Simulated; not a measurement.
# ScSbS3: one candidate of a structure search, part 2 of 2

Aim: relax a trial structure of ScSbS3 and see where it ends.

DFT PBE, scalar-relativistic, plane waves, PAW.

## (4) Spin check on a coarse mesh

Contents of input.yaml:

```yaml
crystal:
  lattice:
    - [4.9753615062, 0.0, 0.0]
    - [0.0, 4.9753615062, 0.0]
    - [0.0, 0.0, 5.4802230206]
  atoms:
    - { symbol: Sc, position: [0.0, 0.0, 0.0], spin: 1.0 }
    - { symbol: Sb, position: [0.5, 0.5, 0.5] }
    - { symbol: S, position: [0.0, 0.5, 0.0] }
    - { symbol: S, position: [0.5, 0.0, 0.0] }
    - { symbol: S, position: [0.5, 0.5, 0.0] }
basis:
  ecutwfc: 420
kpoints:
  mp_grid: { grid: [4, 4, 4] }
hamiltonian:
  xc: pbe
scf:
  occupations: { method: gaussian, width: 0.1 }
  lower_state_search: "off"
output:
  forces: true
  stress: true
  eigenvalues: true
  populations: true
magnetization:
  spin_polarized: true
```

The run is started by

```
$ dft run input.yaml --threads 1 --pin off --max-ram 2560MiB --backend cpu --events-out ev --progress --plain --runs-dir out
```

The program printed (excerpt; [...] marks lines left out):

```text
[...]
SCF converged after 24 iterations
Magnetization: -1.2926 μB (21.3537 up, 22.6463 down)
Absolute magnetization: 1.5241 μB (∫|ρ↑−ρ↓|, with the PAW one-centre terms)
Spin contamination: 0.0629 ħ² per cell (⟨S²⟩ above its minimum at these occupations)
Per-site moments (μB) at R_I (Å): [(0.06022419474403869, 1.0261683106537498), (-0.4851117447060856, 1.1302959979987501), (-0.05604347785232119, 1.0261683106537498), (-0.05604347785232105, 1.0261683106537498), (-0.008560651849170845, 1.0261683106537498)]
Free energy (F): -11326.997732 eV
[...]
E sigma→0 (E₀):  -11326.989612 eV
Entropy (-TS):   -0.016242 eV (-3.248 meV/atom)
Fermi energy:    6.326179 eV
[...]
--- Forces (eV/Å), atoms counted from 1 ---
  atom   1  Sc    -0.00000000    -0.00000000     0.00000000
  atom   2  Sb     0.00000000     0.00000000     0.00000000
  atom   3  S      0.00000000    -0.00000000     0.00000000
  atom   4  S     -0.00000000     0.00000000     0.00000000
  atom   5  S      0.00000000    -0.00000000     0.00000000
[...]
--- Stress (GPa, compression-positive) ---
        0.444508       0.000000       0.000000
        0.000000       0.444508       0.000000
        0.000000       0.000000       1.824019
  P = ⅓ Tr σ = 0.9043 GPa (9.043 kbar)
--- Band table (eV; the first three rows and the last of 36) ---
  k-point 0 ↑: bands = ["-44.4147", "-23.1312", "-23.0173", "-23.0173", "-22.6253", "-22.5684", "-22.5684", "-22.4210", "-22.4208", "-9.6282", "-6.7024", "-4.8695", "-1.3057", "-0.9294", "-0.9294", "0.1138", "3.3807", "3.3807", "4.0677", "4.4812", "6.1139", "6.6552", "6.8284", "6.8284", [...]
--- Löwdin populations: 5 sites ---
  site symbol       q [e]    m [muB]
     0     Sc     10.1788     0.1340
     1     Sb     14.9720    -1.2902
     2      S      6.3303    -0.0610
     3      S      6.3303    -0.0610
     4      S      5.9231     0.0014
  spilling = 0.006034 (of n_electrons = 44.000000)
```

Run time: 39 s. Hardware: 1 thread of Intel Xeon at 2.50GHz (Skylake/Cascade Lake), shared host; peak memory 0.48 GiB.

By site:

| atom | moment in the atom's sphere (μB) | Löwdin electrons |
| --- | --- | --- |
| Sc1 | 0.06 | 10.18 |
| Sb2 | -0.49 | 14.97 |
| S3 | -0.06 | 6.33 |
| S4 | -0.06 | 6.33 |
| S5 | -0.01 | 5.92 |

The Löwdin counts miss 0.27 of the 44 electrons, which the atomic orbitals do not span, so they are no charges.

The same cell is solved with trial moments on Sc. The largest site moment that stays is 0.49 μB and the cell's total 1.29 μB. The workflow keeps spin only above 0.25 μB on a site, so spin is kept from here on.

## (5) Relaxation on the finer mesh

The end of the coarse run is made exact in the group found at a tolerance of 0.06 Å and reduced to its primitive cell.

Contents of input.yaml:

```yaml
crystal:
  lattice:
    - [4.9753615062, 0.0, 0.0]
    - [0.0, 4.9753615062, 0.0]
    - [0.0, 0.0, 5.4802230206]
  atoms:
    - { symbol: Sc, position: [0.0, 0.0, 0.0] }
    - { symbol: Sb, position: [0.5, 0.5, 0.5], spin: -0.53 }
    - { symbol: S, position: [0.0, 0.5, 0.0] }
    - { symbol: S, position: [0.5, 0.0, 0.0] }
    - { symbol: S, position: [0.5, 0.5, 0.0] }
basis:
  ecutwfc: 420
kpoints:
  mp_grid: { grid: [8, 8, 8] }
hamiltonian:
  xc: pbe
scf:
  occupations: { method: gaussian, width: 0.1 }
output:
  forces: true
  stress: true
  eigenvalues: true
  populations: true
  write_density: true
  write_potential: true
  elf: true
  volumetric_format: npy
magnetization:
  spin_polarized: true
relax:
  adjacent_minimum: "off"
  f_tol: 0.01
  max_steps: 80
  cell: { stress_tol: 0.05 }
```

The run is started by

```
$ dft run input.yaml --threads 1 --pin off --max-ram 2560MiB --backend cpu --events-out ev --progress --plain --runs-dir out
```

The program printed:

```text
Warning: RAYON_NUM_THREADS=1 ignored (pool sized by the plan → 1); use --threads N
[... 10 set-up lines as earlier in the session ...]
Crystal: 5 atoms, lattice volume = 135.659 Å³
Basis set: ecut = 420 eV, 2655 PW (Γ), exchange–correlation on 72×72×80 points (8 copies of the dense FFT grid, shifted against one another)
Bands: 28, of which v1, the nominal top of the filled ones, is band 22 counted from 1 (21 counted from 0)
[... 1 set-up line as earlier in the session ...]
Space group: P4/mmm (ITA 123), of the structure as read, at distance tolerance 5.1e-5 Å
Magnetic group: BNS 123.339 (UNI 999), of the structure as read, at distance tolerance 5.1e-5 Å
k-points: 75 of 512
[... 7 set-up lines as earlier in the session ...]
Initial density: superposition of atomic densities (chi_scale 0.1, normalization cell, long waves kept (reshape's long-wave potential 0.01 eV rms))
Starting moments: Σ|m| = 0.53 μB on 1 of 5 sites
[... 2 set-up lines as earlier in the session ...]
SCF iter   1: F=—  HF=-11328.764884 eV  |F-HF|=—  |Δ(HF+E_count)|=         —  Δρ=4.00e-2 (↑3.86e-2 ↓4.00e-2)  dr2=2.64e1  dr2_m=9.03e-3  M=-0.149 μB ∫|m|=0.215 μB  β_m=0.30  ethr=3.10e-3  ⟨swp⟩=6.1  Hψ=19028  notcnv=0
Mixer restart at iter 1: flushing history
preconditioner: auto → Kerker (q_TF=auto, 2.261 Å⁻¹)  [metal: Δε(μ)=0.006 eV  Ē_g=6.820 eV  σ=0.100 eV  W_gap=0.03  n_scr=26 (ndim 8)  ℏωp=16.3 eV  f_vac=0.040  D(μ)=6.13/eV (n_scr^D=56)]
spin=Collinear: Kerker preconditioning applied to the charge; magnetization (m = ρ↑ − ρ↓) channel mixes plain (no charge-response kernel on spin).
SCF iter   2: F=—  HF=-11327.687698 eV  |F-HF|=—  |Δ(HF+E_count)|=    1.08e0  Δρ=1.62e-2 (↑1.55e-2 ↓1.62e-2)  dr2=3.58e0  dr2_m=1.34e-3  M=-0.428 μB ∫|m|=0.441 μB  β_m=0.32  ethr=3.10e-3  ⟨swp⟩=3.0  Hψ=10229  notcnv=0  defer=62
SCF iter   3: F=—  HF=-11327.211322 eV  |F-HF|=—  |Δ(HF+E_count)|=   4.76e-1  Δρ=1.08e-2 (↑1.04e-2 ↓1.08e-2)  dr2=1.89e0  dr2_m=6.61e-4  M=-0.420 μB ∫|m|=0.439 μB  β_m=0.54  ethr=3.10e-3  ⟨swp⟩=2.2  Hψ=6124  notcnv=0  defer=99
SCF iter   4: F=—  HF=-11326.701155 eV  |F-HF|=—  |Δ(HF+E_count)|=   5.10e-1  Δρ=3.11e-3 (↑2.88e-3 ↓3.11e-3)  dr2=4.30e-2  dr2_m=3.00e-4  M=-0.467 μB ∫|m|=0.496 μB  β_m=0.71  ethr=3.10e-3  ⟨swp⟩=2.7  Hψ=6843  notcnv=0  defer=107
SCF iter   5: F=—  HF=-11326.815051 eV  |F-HF|=—  |Δ(HF+E_count)|=         —  Δρ=3.19e-3 (↑1.77e-3 ↓3.19e-3)  dr2=5.90e-2  dr2_m=3.39e-3  M=-0.691 μB ∫|m|=0.721 μB  β_m=0.71  ethr=9.78e-5  ⟨swp⟩=2.4  Hψ=7840  notcnv=0  defer=111
Mixer restart at iter 5: flushing history
SCF iter   6: F=—  HF=-11326.828368 eV  |F-HF|=—  |Δ(HF+E_count)|=   1.33e-2  Δρ=2.53e-3 (↑1.70e-3 ↓2.53e-3)  dr2=1.58e-2  dr2_m=4.15e-3  M=-0.874 μB ∫|m|=0.914 μB  β_m=0.85  ethr=9.78e-5  ⟨swp⟩=2.1  Hψ=6266  notcnv=0  defer=112
SCF iter   7: F=—  HF=-11326.838798 eV  |F-HF|=—  |Δ(HF+E_count)|=   1.04e-2  Δρ=2.33e-3 (↑1.66e-3 ↓2.33e-3)  dr2=1.19e-2  dr2_m=4.31e-3  M=-1.091 μB ∫|m|=1.135 μB  β_m=0.33  ethr=3.58e-5  ⟨swp⟩=2.0  Hψ=6538  notcnv=0  defer=113
SCF iter   8: F=—  HF=-11326.845405 eV  |F-HF|=—  |Δ(HF+E_count)|=   6.61e-3  Δρ=1.65e-3 (↑1.40e-3 ↓1.65e-3)  dr2=3.58e-3  dr2_m=2.69e-3  M=-1.225 μB ∫|m|=1.277 μB  β_m=0.96  ethr=2.71e-5  ⟨swp⟩=2.0  Hψ=5794  notcnv=0  defer=111
SCF iter   9: F=—  HF=-11326.854221 eV  |F-HF|=—  |Δ(HF+E_count)|=   8.82e-3  Δρ=4.11e-4 (↑3.65e-4 ↓4.11e-4)  dr2=2.08e-3  dr2_m=6.92e-6  M=-1.478 μB ∫|m|=1.545 μB  β_m=0.98  ethr=8.15e-6  ⟨swp⟩=2.8  Hψ=8048  notcnv=0  defer=113
SCF iter  10: F=—  HF=-11326.853982 eV  |F-HF|=—  |Δ(HF+E_count)|=         —  Δρ=6.19e-4 (↑5.95e-4 ↓6.19e-4)  dr2=2.10e-4  dr2_m=4.45e-4  M=-1.529 μB ∫|m|=1.607 μB  β_m=0.98  ethr=4.72e-6  ⟨swp⟩=2.0  Hψ=6798  notcnv=0  defer=112
Mixer restart at iter 10: flushing history
SCF iter  11: F=—  HF=-11326.854547 eV  |F-HF|=—  |Δ(HF+E_count)|=   5.65e-4  Δρ=2.53e-4 (↑2.30e-4 ↓2.53e-4)  dr2=3.64e-5  dr2_m=6.88e-5  M=-1.501 μB ∫|m|=1.577 μB  β_m=0.99  ethr=4.78e-7  ⟨swp⟩=2.0  Hψ=6493  notcnv=0  defer=112
SCF iter  12: F=—  HF=-11326.854919 eV  |F-HF|=—  |Δ(HF+E_count)|=   3.72e-4  Δρ=6.13e-5 (↑6.09e-5 ↓6.13e-5)  dr2=1.27e-5  dr2_m=2.85e-6  M=-1.482 μB ∫|m|=1.556 μB  β_m=1.00  ethr=8.27e-8  ⟨swp⟩=2.6  Hψ=7649  notcnv=0  defer=112
SCF iter  13: F=—  HF=-11326.854930 eV  |F-HF|=—  |Δ(HF+E_count)|=   1.12e-5  Δρ=3.34e-5 (↑3.34e-5 ↓2.10e-5)  dr2=5.97e-6  dr2_m=2.15e-7  M=-1.479 μB ∫|m|=1.553 μB  β_m=0.99  ethr=2.88e-8  ⟨swp⟩=2.0  Hψ=7437  notcnv=0  defer=112
SCF iter  14: F=—  HF=-11326.854931 eV  |F-HF|=—  |Δ(HF+E_count)|=   1.10e-6  Δρ=1.09e-5 (↑1.09e-5 ↓1.05e-5)  dr2=6.65e-7  dr2_m=4.41e-8  M=-1.479 μB ∫|m|=1.552 μB  β_m=0.99  ethr=1.36e-8  ⟨swp⟩=2.0  Hψ=7355  notcnv=0  defer=112
SCF iter  15: F=—  HF=-11326.854932 eV  |F-HF|=—  |Δ(HF+E_count)|=   6.67e-7  Δρ=6.00e-6 (↑6.00e-6 ↓4.46e-6)  dr2=1.79e-7  dr2_m=8.18e-9  M=-1.478 μB ∫|m|=1.551 μB  β_m=0.97  ethr=1.51e-9  ⟨swp⟩=2.1  Hψ=7412  notcnv=0  defer=112
SCF iter  16: F=—  HF=-11326.854932 eV  |F-HF|=—  |Δ(HF+E_count)|=   1.71e-7  Δρ=2.40e-6 (↑2.40e-6 ↓2.33e-6)  dr2=3.69e-8  dr2_m=2.84e-9  M=-1.478 μB ∫|m|=1.551 μB  β_m=0.99  ethr=4.06e-10  ⟨swp⟩=2.1  Hψ=5967  notcnv=0  defer=112
SCF iter  17: F=-11326.854932 eV  HF=-11326.854932 eV  |F-HF|=4.78e-9  |Δ(HF+E_count)|=   3.98e-8  Δρ=1.29e-6 (↑1.29e-6 ↓9.43e-7)  dr2=1.76e-8  dr2_m=3.10e-10  M=-1.478 μB ∫|m|=1.551 μB  ethr=8.39e-11  ⟨swp⟩=10.3  Hψ=27198  notcnv=0
the search or the solves at the SCF's close seem to have found levels that the self-consistency loop had missed (the run counts 1). By its estimate they hold under 1e-12 electrons; where the run keeps them, the occupations were computed again with them
SCF 1 converged in 17 iterations: F = -11326.854932 eV  dr2 = 1.76e-8
relax step   1: F+E_penalty+E_count = -11326.85493218 eV  Δ(F+E_penalty+E_count) = +0.000e0 eV  max|allowed force component| = 1.057e-29 eV/Å  Δτ_max = 0.0000 Å  P = +2.106 GPa  Ω = 135.659 Å³  (17 SCF iters, dr2 threshold 1.00e-7 eV, accepted)
[... 18 lines left out ...]
relax step   2: F+E_penalty+E_count = -11326.91939839 eV  Δ(F+E_penalty+E_count) = -6.447e-2 eV  max|allowed force component| = 8.023e-29 eV/Å  Δτ_max = 0.0000 Å  P = +0.184 GPa  Ω = 138.952 Å³  energy of the carried Pulay correction = -2.878e-4 eV  (9 SCF iters, dr2 threshold 5.00e-7 eV, accepted)
[... 15 lines left out ...]
relax step   3: F+E_penalty+E_count = -11326.92396939 eV  Δ(F+E_penalty+E_count) = -4.571e-3 eV  max|allowed force component| = 5.601e-30 eV/Å  Δτ_max = 0.0000 Å  P = -0.040 GPa  Ω = 138.518 Å³  energy of the carried Pulay correction = -2.354e-4 eV  (8 SCF iters, dr2 threshold 5.00e-7 eV, accepted)
[... 12 lines left out ...]
relax step   4: F+E_penalty+E_count = -11326.92405520 eV  Δ(F+E_penalty+E_count) = -8.581e-5 eV  max|allowed force component| = 8.204e-30 eV/Å  Δτ_max = 0.0000 Å  P = -0.003 GPa  Ω = 138.287 Å³  energy of the carried Pulay correction = -2.126e-4 eV  (7 SCF iters, dr2 threshold 1.94e-8 eV, accepted)
[... 13 lines left out ...]
relax step   5: F+E_penalty+E_count = -11326.92427069 eV  Δ(F+E_penalty+E_count) = -2.155e-4 eV  max|allowed force component| = 2.804e-29 eV/Å  Δτ_max = 0.0000 Å  P = -0.003 GPa  Ω = 138.287 Å³  stress off target by 9.36e-3 GPa  SCF on the basis re-selected at this cell (its energy is not comparable with the rows above)  (7 SCF iters)
basis re-selected at this cell: Δ(F+E_penalty+E_count) = -2.155e-4 eV, ΔP = -0.000 GPa vs the last step (what re-selecting the basis moved, of the pressure what is left beyond the Pulay correction that the steps carried, after the strain that the cell walked since its last selection, with what the two solves' SCF thresholds leave and, on support functions, any second-order correction that the steps lacked; it is no measure of the basis error at this ecutwfc). The dense FFT grid was sized anew with the basis: this SCF ran on 36×36×36 points, the steps before it on 36×36×40, so part of this shift can come from that change (see relax.cell in the input reference). This SCF's stress stands 9.36e-3 GPa from its target on what of the cell is left free (relax.cell.stress_tol is 5.00e-2 GPa) and its largest allowed force component is 2.80e-29 eV/Å (relax.f_tol is 1.00e-2 eV/Å): within both
SCF converged after 7 iterations
Magnetization: -1.2024 μB (21.3988 up, 22.6012 down)
Absolute magnetization: 1.3722 μB (∫|ρ↑−ρ↓|, with the PAW one-centre terms)
Spin contamination: 0.0615 ħ² per cell (⟨S²⟩ above its minimum at these occupations)
Per-site moments (μB) at R_I (Å): [(0.04820832654183781, 1.0470066861472527), (-0.3995368118303298, 1.1067879898178339), (-0.05981318223373302, 1.0470066861472527), (-0.059813182233733185, 1.0470066861472527), (-0.01543968536425288, 1.0470066861472527)]
Free energy (F): -11326.924271 eV
Harris-Foulkes:  -11326.924271 eV  (|F-HF|=3.64e-12)
Internal energy: -11326.906503 eV  (E = F + TS)
E sigma→0 (E₀):  -11326.915387 eV
Entropy (-TS):   -0.017768 eV (-3.554 meV/atom)
Fermi energy:    6.037133 eV
--- Per-component energies (eV) ---
  E_band       = -456.897631
  E_kinetic    = 784.070938
  E_local      = -3513.608270  (includes V_loc(G=0)·N_el)
  E_nonlocal   = 529.234834
  E_hartree    = 1425.232721
  E_xc         = -532.267203
  E_vxc        = -485.170737  (∫ρ·V_xc dr)
  E_paw        = -7329.530704  (= ΣΔE_a)
  E_vpaw       = -621.889912  (= ΣTr[D̂ρ^β])
  E_aug_tail   = 0.000014  (compensation charges beyond the density's cutoff)
  E_ewald      = -2690.038834
  E_smearing   = -0.017768  (= −TS)
  E_closure    = -0.000000  (closes the sum)
  Σ components = -11326.924271   (vs F -11326.924271, Δ=0.00e0)
--- Forces (eV/Å), atoms counted from 1 ---
  atom   1  Sc    -0.00000000     0.00000000     0.00000000
  atom   2  Sb     0.00000000     0.00000000     0.00000000
  atom   3  S      0.00000000     0.00000000     0.00000000
  atom   4  S      0.00000000     0.00000000     0.00000000
  atom   5  S      0.00000000     0.00000000     0.00000000
  max |Σ_I F_I| component: 4.91e-29 eV/Å
--- Stress (GPa, compression-positive) ---
       -0.000390       0.000000       0.000000
        0.000000      -0.000390       0.000000
        0.000000       0.000000      -0.009361
  P = ⅓ Tr σ = -0.0034 GPa (-0.034 kbar)
--- Band table (eV; the first three rows and the last of 150) ---
  k-point 0 ↑: bands = ["-44.8506", "-23.5604", "-23.4127", "-23.4127", "-23.0935", "-23.0273", "-23.0273", "-22.8606", "-22.8604", "-9.2731", "-6.5689", "-4.9874", "-1.5162", "-0.5475", "-0.5475", "0.0203", "3.3516", "3.3516", "4.0691", "4.3145", "6.0543", "6.3073", "6.5875", "6.5875", "6.9036", "6.9036", "7.4503", "8.8931"]
[... 3 lines left out ...]
--- Relaxed structure (4 steps of the walk, 4 accepted, 1 SCFs on fresh bases) ---
  F+E_penalty+E_count = -11326.92427069 eV   max|allowed force component| = 2.804e-29 eV/Å   (the final SCF, on the basis selected at the relaxed cell)
  cell:  # Å, volume = 138.2870 Å³
    - [5.076396054047286, 0.0, 0.0]
    - [0.0, 5.076396054047286, 0.0]
    - [0.0, 0.0, 5.36624479911677]
  atoms:
    - { symbol: Sc, position: [-1.1370870648469595e-35, -3.387067852735624e-36, 0.0] }
    - { symbol: Sb, position: [0.5, 0.5, 0.5] }
    - { symbol: S, position: [1.4032138247047589e-35, 0.5, 0.0] }
    - { symbol: S, position: [0.5, 3.795330495699294e-36, 0.0] }
    - { symbol: S, position: [0.5, 0.5, 0.0] }
--- Löwdin populations: 5 sites ---
  site symbol       q [e]    m [muB]
     0     Sc     10.1011     0.1004
     1     Sb     14.8512    -1.1514
     2      S      6.3920    -0.0650
     3      S      6.3920    -0.0650
     4      S      6.0099    -0.0104
  spilling = 0.005769 (of n_electrons = 44.000000)
```

Run time: 7.1 min. Hardware: 1 thread of Intel Xeon at 2.50GHz (Skylake/Cascade Lake), shared host; peak memory 0.76 GiB.

Relaxation path:

```csv
step,energy from step 1 (eV/cell),largest force component (eV/Å),pressure (GPa),volume (Å³)
1,0.0000,0.0000,2.11,135.66
2,-0.0645,0.0000,0.18,138.95
3,-0.0690,0.0000,-0.04,138.52
4,-0.0691,0.0000,0.00,138.29
5,-0.0693,0.0000,0.00,138.29
```

Step 1 is the start. Step 5 repeats the geometry before it on a plane-wave basis chosen anew for that cell, so its energy need not be comparable with the rows above.

|  | before | after | change |
| --- | --- | --- | --- |
| a (Å) | 4.975 | 5.076 | +2.0 % |
| b (Å) | 4.975 | 5.076 | +2.0 % |
| c (Å) | 5.480 | 5.366 | -2.1 % |
| volume (Å³/atom) | 27.13 | 27.66 | +1.9 % |
| shortest distance (Å) | 2.488 | 2.538 | +2.0 % |
| space group (0.01 Å) | P4/mmm | P4/mmm | same |

Forces and stress were held to the start's 16 operations: a distortion of lower symmetry was not tested.

By site:

| atom | moment in the atom's sphere (μB) | Löwdin electrons |
| --- | --- | --- |
| Sc1 | 0.05 | 10.10 |
| Sb2 | -0.40 | 14.85 |
| S3 | -0.06 | 6.39 |
| S4 | -0.06 | 6.39 |
| S5 | -0.02 | 6.01 |

The Löwdin counts miss 0.25 of the 44 electrons, which the atomic orbitals do not span, so they are no charges.

Density in a lattice plane of the grid's cell (edges 5.08 and 5.08 Å, at 0.000 of the third edge), which holds Sc and S.

Ten even steps from ' ' (-0.02 e/Å³) to '@' (7.38 e/Å³):
```
@@%%**--..      ......      ......      ..--**%%
**++--..          ..............          ..--++
::....                ......                ....
                                                
                                                
                                                
......                ......                ....
........          ..............          ......
  ......          ....      ....          ......
    ......      ......      ......      ......  
  ......          ....      ....          ......
........          ..............          ......
......                ......                ....
                                                
                                                
                                                
::....                ......                ....
**++--..          ..............          ..--++
@@%%**--..      ......      ......      ..--**%%
@@@@##--..      ......      ......      ..--##@@
```
Columns run along the first of these edges and rows up along the second, over one cell in 24 and 20 even steps from the bottom left corner. Atoms in the plane (fractional): Sc at (1.00, 1.00), S at (0.00, 0.50), S at (0.50, 0.00), S at (0.50, 0.50).

ELF in the same plane.

Values, 12 rows by 12 columns:
```
0.61 0.71 0.26 0.40 0.85 0.73 0.35 0.73 0.85 0.40 0.26 0.71
0.46 0.26 0.06 0.21 0.57 0.71 0.74 0.71 0.57 0.21 0.06 0.26
0.45 0.40 0.21 0.09 0.20 0.40 0.50 0.40 0.20 0.09 0.21 0.40
0.89 0.85 0.57 0.20 0.42 0.72 0.80 0.72 0.42 0.20 0.57 0.85
0.52 0.73 0.71 0.40 0.72 0.72 0.45 0.72 0.72 0.40 0.71 0.73
0.02 0.35 0.74 0.50 0.80 0.45 0.02 0.45 0.80 0.50 0.74 0.35
0.52 0.73 0.71 0.40 0.72 0.72 0.45 0.72 0.72 0.40 0.71 0.73
0.89 0.85 0.57 0.20 0.42 0.72 0.80 0.72 0.42 0.20 0.57 0.85
0.45 0.40 0.21 0.09 0.20 0.40 0.50 0.40 0.20 0.09 0.21 0.40
0.46 0.26 0.06 0.21 0.57 0.71 0.74 0.71 0.57 0.21 0.06 0.26
0.61 0.71 0.26 0.40 0.85 0.73 0.35 0.73 0.85 0.40 0.26 0.71
0.00 0.61 0.46 0.45 0.89 0.52 0.02 0.52 0.89 0.45 0.46 0.61
```
Columns run along the first of these edges and rows up along the second, over one cell in 12 and 12 even steps from the bottom left corner. Atoms in the plane (fractional): Sc at (1.00, 1.00), S at (0.00, 0.50), S at (0.50, 0.00), S at (0.50, 0.50).

Both are smooth fields of the valence electrons: close to the nuclei they are not physical.

Spin density (up less down) in a lattice plane of the grid's cell (edges 5.08 and 5.08 Å, at 0.000 of the third edge), which holds Sc and S.

Values in e/Å³, 12 rows by 12 columns:
```
 0.02  0.02  0.00  0.00  0.00 -0.01 -0.01 -0.01  0.00  0.00  0.00  0.02
 0.01  0.00  0.00  0.00  0.00  0.00 -0.01  0.00  0.00  0.00  0.00  0.00
 0.00  0.00  0.00  0.00  0.00  0.00  0.00  0.00  0.00  0.00  0.00  0.00
 0.00  0.00  0.00  0.00  0.00 -0.01 -0.01 -0.01  0.00  0.00  0.00  0.00
 0.00 -0.01  0.00  0.00 -0.01 -0.01 -0.01 -0.01 -0.01  0.00  0.00 -0.01
 0.00 -0.01 -0.01  0.00 -0.01 -0.01  0.00 -0.01 -0.01  0.00 -0.01 -0.01
 0.00 -0.01  0.00  0.00 -0.01 -0.01 -0.01 -0.01 -0.01  0.00  0.00 -0.01
 0.00  0.00  0.00  0.00  0.00 -0.01 -0.01 -0.01  0.00  0.00  0.00  0.00
 0.00  0.00  0.00  0.00  0.00  0.00  0.00  0.00  0.00  0.00  0.00  0.00
 0.01  0.00  0.00  0.00  0.00  0.00 -0.01  0.00  0.00  0.00  0.00  0.00
 0.02  0.02  0.00  0.00  0.00 -0.01 -0.01 -0.01  0.00  0.00  0.00  0.02
 0.04  0.02  0.01  0.00  0.00  0.00  0.00  0.00  0.00  0.00  0.01  0.02
```
Columns run along the first of these edges and rows up along the second, over one cell in 12 and 12 even steps from the bottom left corner. Atoms in the plane (fractional): Sc at (1.00, 1.00), S at (0.00, 0.50), S at (0.50, 0.00), S at (0.50, 0.50).

The highest ELF values outside the cores: 0.90 beside S, off the lines to its neighbours, 0.8 Å from S; 0.89 in the shell around S, 0.8 Å from S; 0.77 beside Sb, off the lines to its neighbours, 1.5 Å from Sb.

## (6) What came out

The summary covers parts 1 to 2. Changes of volume or cell count from the first structure of part 1.

| quantity | value |
| --- | --- |
| symmetry at the end (tolerance 0.05 Å) | space group P4/mmm (No. 123) |
| conventional cell | a = 5.076 Å, b = 5.076 Å, c = 5.366 Å, α = 90.00°, β = 90.00°, γ = 90.00° |
| volume | 27.66 Å³/atom |
| energy over the elements | -0.09 eV/atom |
| gap on the mesh | none (metal) |
| total moment | -1.20 μB/cell |

What this shows: The space group P4/mmm (No. 123) is kept, and the volume per atom shrinks by 4.1 % from the first guess. A negative formation energy is needed for stability but isn't enough; other structures and compounds were not set against it here. No finished test with a distortion of lower symmetry is shown, so the end may be a saddle point. Spin-orbit coupling is left out for Sb. Other magnetic orders were not searched.
